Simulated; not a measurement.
# TbBr: from a guess to a relaxed structure

The task: take a trial cell of TbBr to zero force and stress.

Program: an electronic-structure code. Level of theory: DFT PBE, scalar-relativistic, plane waves, PAW; 4f electrons in the core of a trivalent norm-conserving potential. These are calculated values, not measurements.

### Step 1. The structure to begin with

It takes space group Cmcm (No. 63, orthorhombic). The conventional cell has a = 4.412 Å, b = 11.982 Å, c = 4.420 Å, α = 90.00°, β = 90.00°, γ = 90.00°. Around Tb (site symmetry m2m) lie 5 Br at 2.83 to 3.14 Å. Around Br (site symmetry m2m) lie 5 Tb at 2.83 to 3.14 Å.

Structure file:

```
CELL_PARAMETERS angstrom
2.20600 -5.99099 0.00000
2.20600 5.99099 0.00000
0.00000 0.00000 4.42018
ATOMIC_POSITIONS crystal
Tb 0.38000 0.62000 0.25000
Tb 0.62000 0.38000 0.75000
Br 0.14400 0.85600 0.25000
Br 0.85600 0.14400 0.75000
```

A structure generator made this guess: species swapped into a database cell of SnSe (Cmcm, No. 63), with Tb on the Sn sites and Br on the Se sites. The dimensions are guesses.

### Step 2. The guess as it stands, on a coarse mesh

input.yaml

```yaml
crystal:
  lattice:
    - [2.20599516, -5.99099154, 0.0]
    - [2.20599516, 5.99099154, 0.0]
    - [0.0, 0.0, 4.42017953]
  atoms:
    - { symbol: Tb, position: [0.38, 0.62, 0.25] }
    - { symbol: Tb, position: [0.62, 0.38, 0.75] }
    - { symbol: Br, position: [0.14399999, 0.85600001, 0.25] }
    - { symbol: Br, position: [0.85600001, 0.14399999, 0.75] }
basis:
  ecutwfc: 690
kpoints:
  mp_grid: { grid: [4, 4, 4] }
hamiltonian:
  xc: pbe
  pseudopotentials:
    kind: paw
    paw: { Tb: "pseudopotentials/pbe/nc/lanthanide_3plus/Tb.nc.paw" }
scf:
  occupations: { method: gaussian, width: 0.1 }
  lower_state_search: "off"
output:
  forces: true
  stress: true
  eigenvalues: true
```

Launch:

```bash
$ dft run input.yaml --threads 1 --pin off --max-ram 2560MiB --backend cpu --events-out ev --progress --plain --runs-dir out
```

The program printed, cut to the lines that bear on the results:

```text
[...]
SCF converged after 8 iterations
Free energy (F): -7889.935343 eV
[...]
E sigma→0 (E₀):  -7889.926072 eV
Entropy (-TS):   -0.018541 eV (-4.635 meV/atom)
Fermi energy:    9.935226 eV
[...]
--- Forces (eV/Å), atoms counted from 1 ---
  atom   1  Tb     0.00000000     0.05667977     0.00000000
  atom   2  Tb     0.00000000    -0.05667977     0.00000000
  atom   3  Br     0.00000000     0.51801850     0.00000000
  atom   4  Br     0.00000000    -0.51801850     0.00000000
[...]
--- Stress (GPa, compression-positive) ---
       -2.192101       0.000000       0.000000
        0.000000       3.159476       0.000000
        0.000000       0.000000      -6.190532
  P = ⅓ Tr σ = -1.7411 GPa (-17.411 kbar)
--- Band table (eV; the first three rows and the last of 21) ---
  k-point 0: bands = ["-37.3786", "-37.3606", "-14.1787", "-14.1683", "-14.1368", "-14.0900", "-13.9771", "-13.8956", "-8.0515", "-7.7560", "3.2059", "3.8688", "3.9900", "4.4670", "4.6368", "4.7153", "7.8701", "8.3370", "9.2421", "9.6033", "10.1711", "10.7613"]
[...]
```

It took 16 s on 1 thread of AMD EPYC (Zen 3), shared host; peak memory 0.47 GiB.

The probe gives pressure -1.7 GPa, largest force 0.52 eV/Å, gap on this mesh none (metal). A guess like this is first relaxed loosely on the coarse mesh.

(Continued in part 2 of 4.)
